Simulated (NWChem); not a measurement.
Molecule: C$_{5}$H$_{8}$; SMILES C=C=C(C)C

All runs: NWChem. Pople sets run with spherical d functions. Each level has its own optimisation. Computed dipoles belong to the equilibrium geometry; the measured one is vibrationally averaged.

Measured dipole moment: 0.55 D (NIST CCCBDB, as tabulated in the package chemicals).

| level | dipole moment (D) | computed − measured |
|---|---|---|
| Hartree-Fock/STO-3G | 0.50 | -0.05 |
| Hartree-Fock/3-21G | 0.58 | +0.03 |
| Hartree-Fock/6-31G* | ? | ? |
| B3LYP/6-31G* | ? | ? |
| LDA (Slater exchange, VWN5)/def2-SVP | 0.65 | +0.10 |
| PBE/def2-SVP | 0.64 | +0.09 |
| BLYP/def2-SVP | 0.62 | +0.07 |
| PBE0/def2-SVP | 0.63 | +0.08 |

### Question
Complete the blanks.

### Answer

- B3LYP/6-31G*, dipole moment (D): 0.58
- B3LYP/6-31G*, computed − measured: +0.03
- Hartree-Fock/6-31G*, dipole moment (D): 0.54
- Hartree-Fock/6-31G*, computed − measured: -0.01
